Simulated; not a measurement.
# ZnNi: one candidate structure, part 2 of 3

Aim: relax ZnNi from this start, NaTl (B32) type (Fd-3m, No. 227), and see where it ends.

DFT r2SCAN, scalar-relativistic, plane waves, PAW. The steps go on from the part before.

### Step 3. Coarse relaxation

input.yaml reads:

```yaml
crystal:
  lattice:
    - [0.0, 2.9431489802, 2.9431489802]
    - [2.9431489802, 0.0, 2.9431489802]
    - [2.9431489802, 2.9431489802, 0.0]
  atoms:
    - { symbol: Zn, position: [0.5, 0.5, 0.5] }
    - { symbol: Zn, position: [0.75, 0.75, 0.75] }
    - { symbol: Ni, position: [0.0, 0.0, 0.0] }
    - { symbol: Ni, position: [0.25, 0.25, 0.25] }
basis:
  ecutwfc: 500
kpoints:
  mp_grid: { grid: [6, 6, 6] }
hamiltonian:
  xc: r2scan
scf:
  occupations: { method: gaussian, width: 0.1 }
  lower_state_search: "off"
output:
  forces: true
  stress: true
  eigenvalues: true
relax:
  adjacent_minimum: "off"
  f_tol: 0.04
  max_steps: 70
  cell: { stress_tol: 0.4 }
```

On the command line:

```
$ dft run input.yaml --threads 1 --pin off --max-ram 2560MiB --backend cpu --events-out ev --progress --plain --runs-dir out
```

The program printed:

```text
Warning: RAYON_NUM_THREADS=1 ignored (pool sized by the plan → 1); use --threads N
Engine: dft, aarch64-unknown-linux-gnu
Pseudopotentials: kind: paw
Pseudopotential: Zn, paw, valence charge 12, recommended cutoff 500 eV (meta_gga), Zn.paw
Pseudopotential: Ni, paw, valence charge 18, recommended cutoff 500 eV (meta_gga), Ni.paw
Functional definition: r2SCAN
  parameter k0 = 0.174
  parameter k1 = 0.065
  parameter a1 = 4.9479
  exchange = r2scan_x(k0 = k0, k1 = k1, a1 = a1)
  correlation = r2scan_c
Crystal: 4 atoms, lattice volume = 50.988 Å³
Basis set: ecut = 500 eV, 1291 PW (Γ), exchange–correlation on 128×128×128 points (64 copies of the dense FFT grid, shifted against one another)
Bands: 36, of which v1, the nominal top of the filled ones, is band 30 counted from 1 (29 counted from 0)
Symmetry: 48 space group operations
Space group: Fd-3m (ITA 227), of the structure as read, at distance tolerance 3.7e-5 Å
k-points: 16 of 216
Non-local potential: Zn, projectors of the file, l = 0: 2, l = 1: 2, l = 2: 3, l = 3: 1
Non-local potential: Ni, projectors of the file, l = 0: 3, l = 1: 2, l = 2: 3, l = 3: 1
PAW form: soft (Blöchl's): semilocal exchange-correlation on the pseudo side does not see the compensation charge
PAW frozen core: Zn, regenerated for the run's functional (the file was generated under x = pbe(κ = 0.804, μ = 0.2195149727645171), c = pbe(β = 0.06672455060314922))
PAW frozen core: Ni, regenerated for the run's functional (the file was generated under x = pbe(κ = 0.804, μ = 0.2195149727645171), c = pbe(β = 0.06672455060314922))
PAW one-centre angular grid: Zn, 590 points (default); XC on 261 of its mesh's 2673 points in the sphere
PAW one-centre angular grid: Ni, 590 points (default); XC on 160 Gauss nodes
Initial density: superposition of atomic densities (neutral atoms: chi_scale 0, normalization atom), corrected by the library's trained network
Initial wavefunctions: pseudopotential atomic-orbital guess
Functional: x = r2scan, c = r2scan; τ floored in thin density (d = 2e-4 eV/Å³)
SCF iter   1: F=-18342.091837 eV  HF=-18342.153100 eV  |F-HF|=6.13e-2  |Δ(HF+E_count)|=         —  Δρ=2.67e-2  dr2=2.25e-1  dr2_τ=7.56e-2  ethr=1.77e-3  ⟨swp⟩=5.7  Hψ=2286  notcnv=0
preconditioner: auto → none  [insulator: Δε(μ)=0.267 eV  Ē_g=9.729 eV  σ=0.100 eV  W_gap=0.63  n_scr=14 (ndim 8)  ℏωp=34.5 eV  f_vac=0.000  D(μ)=3.67/eV (n_scr^D=50)  ε∞_Penn≈13.6]
SCF iter   2: F=-18341.491389 eV  HF=-18342.340050 eV  |F-HF|=8.49e-1  |Δ(HF+E_count)|=   1.87e-1  Δρ=4.78e-2  dr2=8.37e-1  dr2_τ=2.93e-3  ethr=3.75e-4  ⟨swp⟩=3.0  Hψ=1358  notcnv=0  defer=20  recentre
SCF iter   3: F=-18342.144239 eV  HF=-18342.245468 eV  |F-HF|=1.01e-1  |Δ(HF+E_count)|=   9.46e-2  Δρ=1.95e-2  dr2=1.33e-1  dr2_τ=6.23e-4  ethr=3.75e-4  ⟨swp⟩=3.1  Hψ=1161  notcnv=0  defer=20
SCF iter   4: F=-18342.233237 eV  HF=-18342.233125 eV  |F-HF|=1.11e-4  |Δ(HF+E_count)|=   1.23e-2  Δρ=2.39e-3  dr2=1.40e-3  dr2_τ=5.96e-5  ethr=2.22e-4  ⟨swp⟩=2.0  Hψ=839  notcnv=0  defer=20
SCF iter   5: F=-18342.233373 eV  HF=-18342.233531 eV  |F-HF|=1.59e-4  |Δ(HF+E_count)|=   4.06e-4  Δρ=5.14e-4  dr2=2.21e-4  dr2_τ=9.47e-6  ethr=2.34e-6  ⟨swp⟩=2.1  Hψ=1057  notcnv=0  defer=20
SCF iter   6: F=-18342.233500 eV  HF=-18342.233509 eV  |F-HF|=8.83e-6  |Δ(HF+E_count)|=   2.27e-5  Δρ=1.87e-4  dr2=2.69e-5  dr2_τ=3.87e-7  ethr=3.68e-7  ⟨swp⟩=1.2  Hψ=624  notcnv=0  defer=20
SCF iter   7: F=-18342.233501 eV  HF=-18342.233502 eV  |F-HF|=8.48e-7  |Δ(HF+E_count)|=   6.44e-6  Δρ=9.12e-5  dr2=2.10e-6  dr2_τ=1.76e-8  ethr=4.49e-8  ⟨swp⟩=2.0  Hψ=888  notcnv=0  defer=20
SCF iter   8: F=-18342.233502 eV  HF=-18342.233503 eV  |F-HF|=1.38e-7  |Δ(HF+E_count)|=   3.98e-7  Δρ=1.96e-5  dr2=1.48e-7  dr2_τ=6.60e-10  ethr=3.50e-9  ⟨swp⟩=2.0  Hψ=986  notcnv=0  defer=20
SCF iter   9: F=-18342.233503 eV  HF=-18342.233503 eV  |F-HF|=2.47e-10  |Δ(HF+E_count)|=   1.47e-8  Δρ=1.24e-6  dr2=4.39e-10  dr2_τ=3.35e-12  ethr=1.67e-10  ⟨swp⟩=8.2  Hψ=2646  notcnv=0
SCF 1 converged in 9 iterations: F = -18342.233503 eV  dr2 = 4.39e-10
relax step   1: F+E_penalty+E_count = -18342.23350261 eV  Δ(F+E_penalty+E_count) = +0.000e0 eV  max|allowed force component| = 1.735e-17 eV/Å  Δτ_max = 0.0000 Å  P = -11.592 GPa  Ω = 50.988 Å³  (9 SCF iters, dr2 threshold 1.00e-7 eV, accepted)
Crystal: 4 atoms, lattice volume = 48.154 Å³
Basis set: ecut = 500 eV, 1243 PW (Γ), exchange–correlation on 128×128×128 points (64 copies of the dense FFT grid, shifted against one another)
Initial density: handed on by an earlier stage of this run
Initial wavefunctions: those handed on with the density
iter 1 solved again at ethr=2.97e-5 eV; its pass at ethr=3.10e-3 eV (dr2=1.78e-2 eV) is discarded
SCF iter   1: F=-18342.366159 eV  HF=-18342.244557 eV  |F-HF|=1.22e-1  |Δ(HF+E_count)|=         —  Δρ=7.62e-3  dr2=1.89e-2  dr2_τ=6.85e-2  ethr=2.97e-5  ⟨swp⟩=2.1  Hψ=3108  notcnv=0
preconditioner: auto → none  [insulator: Δε(μ)=0.251 eV  Ē_g=9.927 eV  σ=0.100 eV  W_gap=0.63  n_scr=14 (ndim 8)  ℏωp=35.5 eV  f_vac=0.000  D(μ)=3.76/eV (n_scr^D=50)  ε∞_Penn≈13.8]
SCF iter   2: F=-18342.355671 eV  HF=-18342.386813 eV  |F-HF|=3.11e-2  |Δ(HF+E_count)|=   1.42e-1  Δρ=9.79e-3  dr2=2.94e-2  dr2_τ=1.03e-4  ethr=2.97e-5  ⟨swp⟩=2.0  Hψ=1216  notcnv=0
SCF iter   3: F=-18342.372439 eV  HF=-18342.382859 eV  |F-HF|=1.04e-2  |Δ(HF+E_count)|=   3.95e-3  Δρ=5.55e-3  dr2=1.03e-2  dr2_τ=4.36e-5  ethr=2.97e-5  ⟨swp⟩=2.9  Hψ=1279  notcnv=0  defer=10
SCF iter   4: F=-18342.381482 eV  HF=-18342.381513 eV  |F-HF|=3.13e-5  |Δ(HF+E_count)|=   1.35e-3  Δρ=3.41e-4  dr2=3.87e-5  dr2_τ=3.77e-6  ethr=1.71e-5  ⟨swp⟩=2.0  Hψ=726  notcnv=0  defer=10
SCF iter   5: F=-18342.381427 eV  HF=-18342.381509 eV  |F-HF|=8.12e-5  |Δ(HF+E_count)|=   4.33e-6  Δρ=6.03e-4  dr2=1.09e-4  dr2_τ=5.50e-7  ethr=6.45e-8  ⟨swp⟩=2.4  Hψ=1013  notcnv=0  defer=10
SCF iter   6: F=-18342.381503 eV  HF=-18342.381504 eV  |F-HF|=8.46e-7  |Δ(HF+E_count)|=   4.92e-6  Δρ=1.24e-4  dr2=4.76e-6  dr2_τ=8.18e-8  ethr=6.45e-8  ⟨swp⟩=2.4  Hψ=989  notcnv=0  defer=10
SCF iter   7: F=-18342.381506 eV  HF=-18342.381506 eV  |F-HF|=4.33e-7  |Δ(HF+E_count)|=   2.49e-6  Δρ=4.21e-5  dr2=6.11e-7  dr2_τ=4.25e-9  ethr=7.93e-9  ⟨swp⟩=2.1  Hψ=956  notcnv=0  defer=10
SCF iter   8: F=-18342.381506 eV  HF=-18342.381506 eV  |F-HF|=1.31e-7  |Δ(HF+E_count)|=   9.28e-8  Δρ=2.10e-5  dr2=1.28e-7  dr2_τ=4.19e-10  ethr=6.67e-10  ⟨swp⟩=7.6  Hψ=2651  notcnv=0
SCF 2 converged in 8 iterations: F = -18342.381506 eV  dr2 = 1.28e-7
relax step   2: F+E_penalty+E_count = -18342.38150616 eV  Δ(F+E_penalty+E_count) = -1.480e-1 eV  max|allowed force component| = 1.503e-16 eV/Å  Δτ_max = 0.0000 Å  P = -4.488 GPa  Ω = 48.154 Å³  energy of the carried Pulay correction = +2.129e-3 eV  (8 SCF iters, dr2 threshold 4.00e-7 eV, accepted)
Crystal: 4 atoms, lattice volume = 46.522 Å³
iter 1 solved again at ethr=1.24e-5 eV; its pass at ethr=3.10e-3 eV (dr2=7.46e-3 eV) is discarded
SCF iter   1: F=-18342.395745 eV  HF=-18342.350854 eV  |F-HF|=4.49e-2  |Δ(HF+E_count)|=         —  Δρ=5.01e-3  dr2=7.88e-3  dr2_τ=2.59e-2  ethr=1.24e-5  ⟨swp⟩=2.2  Hψ=3104  notcnv=0
preconditioner: auto → none  [insulator: Δε(μ)=0.257 eV  Ē_g=10.192 eV  σ=0.100 eV  W_gap=0.66  n_scr=14 (ndim 8)  ℏωp=36.1 eV  f_vac=0.000  D(μ)=3.75/eV (n_scr^D=58)  ε∞_Penn≈13.6]
SCF iter   2: F=-18342.391257 eV  HF=-18342.404344 eV  |F-HF|=1.31e-2  |Δ(HF+E_count)|=   5.35e-2  Δρ=6.50e-3  dr2=1.23e-2  dr2_τ=4.65e-5  ethr=1.24e-5  ⟨swp⟩=2.0  Hψ=1215  notcnv=0
SCF iter   3: F=-18342.398960 eV  HF=-18342.402540 eV  |F-HF|=3.58e-3  |Δ(HF+E_count)|=   1.80e-3  Δρ=3.28e-3  dr2=3.46e-3  dr2_τ=1.48e-5  ethr=1.24e-5  ⟨swp⟩=2.6  Hψ=1126  notcnv=0
SCF iter   4: F=-18342.402039 eV  HF=-18342.402062 eV  |F-HF|=2.27e-5  |Δ(HF+E_count)|=   4.78e-4  Δρ=2.16e-4  dr2=2.63e-5  dr2_τ=1.12e-6  ethr=5.76e-6  ⟨swp⟩=2.0  Hψ=734  notcnv=0
SCF iter   5: F=-18342.402037 eV  HF=-18342.402057 eV  |F-HF|=1.99e-5  |Δ(HF+E_count)|=   5.08e-6  Δρ=3.16e-4  dr2=2.89e-5  dr2_τ=1.69e-7  ethr=4.39e-8  ⟨swp⟩=2.2  Hψ=1058  notcnv=0
SCF iter   6: F=-18342.402057 eV  HF=-18342.402057 eV  |F-HF|=2.57e-7  |Δ(HF+E_count)|=   3.99e-7  Δρ=7.01e-5  dr2=1.43e-6  dr2_τ=2.44e-8  ethr=4.39e-8  ⟨swp⟩=2.9  Hψ=1084  notcnv=0
SCF iter   7: F=-18342.402058 eV  HF=-18342.402058 eV  |F-HF|=7.76e-7  |Δ(HF+E_count)|=   1.09e-6  Δρ=5.86e-5  dr2=9.97e-7  dr2_τ=2.46e-9  ethr=6.67e-10  ⟨swp⟩=7.2  Hψ=3082  notcnv=0
SCF iter   8: F=-18342.402058 eV  HF=-18342.402058 eV  |F-HF|=3.89e-7  |Δ(HF+E_count)|=   3.75e-9  Δρ=4.09e-5  dr2=4.83e-7  dr2_τ=3.27e-9  ethr=1.66e-9  ⟨swp⟩=1.0  Hψ=563  notcnv=0
SCF iter   9: F=-18342.402058 eV  HF=-18342.402058 eV  |F-HF|=1.05e-7  |Δ(HF+E_count)|=   2.11e-8  Δρ=2.07e-5  dr2=1.28e-7  dr2_τ=7.66e-10  ethr=6.67e-10  ⟨swp⟩=4.6  Hψ=2200  notcnv=0
SCF 3 converged in 9 iterations: F = -18342.402058 eV  dr2 = 1.28e-7
relax step   3: F+E_penalty+E_count = -18342.40205833 eV  Δ(F+E_penalty+E_count) = -2.055e-2 eV  max|allowed force component| = 1.558e-16 eV/Å  Δτ_max = 0.0000 Å  P = +0.888 GPa  Ω = 46.522 Å³  energy of the carried Pulay correction = +3.412e-3 eV  (9 SCF iters, dr2 threshold 4.00e-7 eV, accepted)
Crystal: 4 atoms, lattice volume = 46.769 Å³
iter 1 solved again at ethr=4.50e-7 eV; its pass at ethr=3.10e-3 eV (dr2=2.70e-4 eV) is discarded
SCF iter   1: F=-18342.402356 eV  HF=-18342.401270 eV  |F-HF|=1.09e-3  |Δ(HF+E_count)|=         —  Δρ=8.77e-4  dr2=2.29e-4  dr2_τ=6.26e-4  ethr=4.50e-7  ⟨swp⟩=2.4  Hψ=2674  notcnv=0
preconditioner: auto → none  [insulator: Δε(μ)=0.262 eV  Ē_g=10.201 eV  σ=0.100 eV  W_gap=0.66  n_scr=14 (ndim 8)  ℏωp=36.0 eV  f_vac=0.000  D(μ)=3.80/eV (n_scr^D=58)  ε∞_Penn≈13.5]
SCF iter   2: F=-18342.401987 eV  HF=-18342.402645 eV  |F-HF|=6.58e-4  |Δ(HF+E_count)|=   1.38e-3  Δρ=1.46e-3  dr2=6.59e-4  dr2_τ=1.98e-6  ethr=3.82e-7  ⟨swp⟩=2.0  Hψ=1057  notcnv=0  recentre
SCF iter   3: F=-18342.402537 eV  HF=-18342.402547 eV  |F-HF|=9.64e-6  |Δ(HF+E_count)|=   9.80e-5  Δρ=2.14e-4  dr2=1.28e-5  dr2_τ=2.28e-7  ethr=3.82e-7  ⟨swp⟩=2.1  Hψ=920  notcnv=0
SCF iter   4: F=-18342.402540 eV  HF=-18342.402544 eV  |F-HF|=4.15e-6  |Δ(HF+E_count)|=   2.70e-6  Δρ=1.43e-4  dr2=5.58e-6  dr2_τ=4.67e-8  ethr=2.13e-8  ⟨swp⟩=2.1  Hψ=931  notcnv=0
SCF iter   5: F=-18342.402543 eV  HF=-18342.402543 eV  |F-HF|=6.38e-8  |Δ(HF+E_count)|=   8.70e-7  Δρ=8.31e-6  dr2=1.06e-8  dr2_τ=8.51e-10  ethr=6.67e-10  ⟨swp⟩=4.6  Hψ=2963  notcnv=0
SCF 4 converged in 5 iterations: F = -18342.402543 eV  dr2 = 1.06e-8
relax step   4: F+E_penalty+E_count = -18342.40254343 eV  Δ(F+E_penalty+E_count) = -4.851e-4 eV  max|allowed force component| = 1.758e-16 eV/Å  Δτ_max = 0.0000 Å  P = +0.002 GPa  Ω = 46.769 Å³  energy of the carried Pulay correction = +3.215e-3 eV  (5 SCF iters, dr2 threshold 4.00e-7 eV, accepted)
Basis set: ecut = 500 eV, 1243 PW (Γ), exchange–correlation on 120×120×120 points (64 copies of the dense FFT grid, shifted against one another)
Initial wavefunctions: pseudopotential atomic-orbital guess (no wavefunctions were taken with the density)
iter 1 solved again at ethr=1.82e-7 eV; its pass at ethr=3.10e-3 eV (dr2=1.09e-4 eV) is discarded
SCF iter   1: F=-18342.400274 eV  HF=-18342.400272 eV  |F-HF|=1.32e-6  |Δ(HF+E_count)|=         —  Δρ=2.13e-4  dr2=5.35e-6  dr2_τ=7.14e-6  ethr=1.82e-7  ⟨swp⟩=4.1  Hψ=4262  notcnv=0
preconditioner: auto → none  [insulator: Δε(μ)=0.261 eV  Ē_g=10.195 eV  σ=0.100 eV  W_gap=0.66  n_scr=14 (ndim 8)  ℏωp=36.0 eV  f_vac=0.000  D(μ)=3.79/eV (n_scr^D=58)  ε∞_Penn≈13.5]
SCF iter   2: F=-18342.400269 eV  HF=-18342.400280 eV  |F-HF|=1.04e-5  |Δ(HF+E_count)|=   7.19e-6  Δρ=2.97e-4  dr2=2.35e-5  dr2_τ=6.18e-7  ethr=8.92e-9  ⟨swp⟩=2.1  Hψ=1060  notcnv=0
SCF iter   3: F=-18342.400094 eV  HF=-18342.400307 eV  |F-HF|=2.13e-4  |Δ(HF+E_count)|=   2.76e-5  Δρ=7.96e-4  dr2=2.14e-4  dr2_τ=5.92e-7  ethr=8.92e-9  ⟨swp⟩=2.8  Hψ=1104  notcnv=0  recentre
SCF iter   4: F=-18342.400279 eV  HF=-18342.400280 eV  |F-HF|=7.76e-7  |Δ(HF+E_count)|=   2.73e-5  Δρ=4.60e-5  dr2=6.22e-7  dr2_τ=1.97e-8  ethr=8.92e-9  ⟨swp⟩=2.4  Hψ=1078  notcnv=0
SCF iter   5: F=-18342.400280 eV  HF=-18342.400280 eV  |F-HF|=2.47e-8  |Δ(HF+E_count)|=   1.35e-7  Δρ=1.13e-5  dr2=1.64e-8  dr2_τ=5.04e-9  ethr=1.04e-9  ⟨swp⟩=2.1  Hψ=907  notcnv=0
SCF iter   6: F=-18342.400280 eV  HF=-18342.400280 eV  |F-HF|=1.64e-9  |Δ(HF+E_count)|=   2.84e-8  Δρ=2.73e-6  dr2=6.83e-10  dr2_τ=4.62e-10  ethr=4.27e-12  ⟨swp⟩=5.2  Hψ=3424  notcnv=0
SCF 5 converged in 6 iterations: F = -18342.400280 eV  dr2 = 6.83e-10
relax step   5: F+E_penalty+E_count = -18342.40027971 eV  Δ(F+E_penalty+E_count) = +2.264e-3 eV  max|allowed force component| = 1.703e-16 eV/Å  Δτ_max = 0.0000 Å  P = -0.069 GPa  Ω = 46.769 Å³  stress off target by 6.91e-2 GPa  SCF on the basis re-selected at this cell (its energy is not comparable with the rows above)  (6 SCF iters)
basis re-selected at this cell: Δ(F+E_penalty+E_count) = +2.264e-3 eV, ΔP = -0.072 GPa vs the last step (what re-selecting the basis moved, of the pressure what is left beyond the Pulay correction that the steps carried, after the strain that the cell walked since its last selection, with what the two solves' SCF thresholds leave and, on support functions, any second-order correction that the steps lacked; it is no measure of the basis error at this ecutwfc). The dense FFT grid was sized anew with the basis: this SCF ran on 30×30×30 points, the steps before it on 32×32×32, so part of this shift can come from that change (see relax.cell in the input reference). This SCF's stress stands 6.91e-2 GPa from its target on what of the cell is left free (relax.cell.stress_tol is 4.00e-1 GPa) and its largest allowed force component is 1.70e-16 eV/Å (relax.f_tol is 4.00e-2 eV/Å): within both
SCF converged after 6 iterations
Free energy (F): -18342.400280 eV
Harris-Foulkes:  -18342.400280 eV  (|F-HF|=1.64e-9)
Internal energy: -18342.381320 eV  (E = F + TS)
E sigma→0 (E₀):  -18342.390800 eV
Entropy (-TS):   -0.018960 eV (-4.740 meV/atom)
Fermi energy:    15.573709 eV
--- Per-component energies (eV) ---
  E_band       = -493.723302
  E_kinetic    = 832.349961
  E_local      = -10200.569519  (includes V_loc(G=0)·N_el)
  E_nonlocal   = 2516.775021
  E_hartree    = 4311.498542
  E_xc         = -408.170084
  E_vxc        = -345.486627  (∫ρ·V_xc dr)
  E_paw        = -6988.482955  (= ΣΔE_a)
  E_vpaw       = -1943.623339  (= ΣTr[D̂ρ^β])
  E_aug_tail   = 0.000332  (compensation charges beyond the density's cutoff)
  E_vtau       = 23.835305  (kinetic-family band-sum trace: ∫τ·v_τ [+ j·A + Jᵃ·Aᵃ] dr)
  E_ewald      = -8404.817244
  E_core_change = -0.965375  (= ΣΔE_core)
  E_smearing   = -0.018960  (= −TS)
  E_closure    = -0.000000  (closes the sum)
  Σ components = -18342.400280   (vs F -18342.400280, Δ=0.00e0)
--- Forces (eV/Å), atoms counted from 1 ---
  atom   1  Zn    -0.00000000     0.00000000     0.00000000
  atom   2  Zn    -0.00000000    -0.00000000    -0.00000000
  atom   3  Ni    -0.00000000    -0.00000000    -0.00000000
  atom   4  Ni    -0.00000000     0.00000000     0.00000000
  max |Σ_I F_I| component: 2.20e-17 eV/Å
--- Stress (GPa, compression-positive) ---
       -0.069132       0.000000       0.000000
        0.000000      -0.069132       0.000000
        0.000000       0.000000      -0.069132
  P = ⅓ Tr σ = -0.0691 GPa (-0.691 kbar)
--- Band table (eV; the first three rows and the last of 16) ---
  k-point 0: bands = ["-90.9490", "-90.9240", "-49.9092", "-49.9092", "-49.9092", "-49.8408", "-49.8408", "-49.8408", "4.6661", "7.3122", "7.3122", "7.4881", "7.4881", "7.4881", "7.9764", "7.9764", "7.9764", "8.4512", "8.4512", "12.9324", "12.9324", "12.9324", "13.3636", "13.3636", "13.9313", "13.9313", "13.9313", "14.9040", "14.9040", "20.9477", "20.9477", "20.9477", "21.4842", "21.4842", "21.4842", "22.2692"]
  k-point 1: bands = ["-90.9478", "-90.9252", "-49.9108", "-49.9108", "-49.9081", "-49.8420", "-49.8391", "-49.8391", "5.0785", "7.3333", "7.3333", "7.4673", "7.5184", "7.5184", "7.9732", "7.9920", "7.9920", "8.4449", "8.4449", "12.7531", "12.7627", "12.7627", "13.4498", "13.4879", "13.4879", "13.9128", "13.9128", "14.8941", "14.8941", "17.8183", "20.0386", "20.0386", "21.1156", "22.0772", "22.0772", "23.2998"]
  k-point 2: bands = ["-90.9447", "-90.9282", "-49.9139", "-49.9139", "-49.9059", "-49.8445", "-49.8361", "-49.8361", "6.2065", "7.3935", "7.3935", "7.4758", "7.5360", "7.5360", "7.9912", "8.0823", "8.0823", "8.4039", "8.4039", "11.0901", "12.5376", "12.5376", "13.2602", "13.3721", "13.3721", "14.1777", "14.1777", "14.8359", "14.8359", "15.6967", "19.5826", "19.5826", "20.5468", "20.8417", "20.8417", "23.0287"]
  k-point 15: bands = ["-90.9364", "-90.9364", "-49.9217", "-49.9217", "-49.8752", "-49.8752", "-49.8286", "-49.8286", "7.1995", "7.1995", "7.4708", "7.4708", "7.7692", "7.7692", "7.9534", "7.9534", "8.4605", "8.4605", "9.9656", "9.9656", "11.9962", "11.9962", "13.4066", "13.4066", "13.5524", "13.5524", "14.6638", "14.6638", "14.8673", "14.8673", "14.9312", "14.9312", "21.1890", "21.1890", "25.3617", "25.3617"]
--- Relaxed structure (4 steps of the walk, 4 accepted, 1 SCFs on fresh bases) ---
  F+E_penalty+E_count = -18342.40027971 eV   max|allowed force component| = 1.703e-16 eV/Å   (the final SCF, on the basis selected at the relaxed cell)
  cell:  # Å, volume = 46.7688 Å³
    - [4.1200860366409373e-35, 2.8596231259264906, 2.8596231259264906]
    - [2.8596231259264906, 5.127218102409511e-34, 2.8596231259264906]
    - [2.8596231259264906, 2.8596231259264906, -8.281969933155683e-34]
  atoms:
    - { symbol: Zn, position: [0.5, 0.5, 0.5] }
    - { symbol: Zn, position: [0.7500000000000001, 0.7500000000000001, 0.7500000000000001] }
    - { symbol: Ni, position: [6.519276661189631e-35, -6.34886590056386e-35, -9.553653267582262e-36] }
    - { symbol: Ni, position: [0.25, 0.25, 0.25] }
```

Wall time 33 s (1 thread of Arm Neoverse V1, shared host); peak memory 0.49 GiB.

Step by step:

```csv
step,E - E(step 1) (eV/cell),largest force component (eV/Å),pressure (GPa),volume (Å³)
1,0.0000,0.0000,-11.59,50.99
2,-0.1480,0.0000,-4.49,48.15
3,-0.1686,0.0000,0.89,46.52
4,-0.1690,0.0000,0.00,46.77
5,-0.1668,0.0000,-0.07,46.77
```

Step 1 is the start. Step 5 repeats the geometry before it on a plane-wave basis chosen anew for that cell, so its energy need not be comparable with the rows above.

Lengths and angles in the start's conventional setting:

|  | before | after | change |
| --- | --- | --- | --- |
| a (Å) | 5.886 | 5.719 | -2.8 % |
| b (Å) | 5.886 | 5.719 | -2.8 % |
| c (Å) | 5.886 | 5.719 | -2.8 % |
| volume (Å³/atom) | 12.75 | 11.69 | -8.3 % |
| shortest distance (Å) | 2.549 | 2.477 | -2.8 % |
| space group (0.01 Å) | Fd-3m | Fd-3m | same |

Forces and stress were held to the start's 48 operations: a distortion of lower symmetry was not tested.

(Part 2 of 3 ends here.)
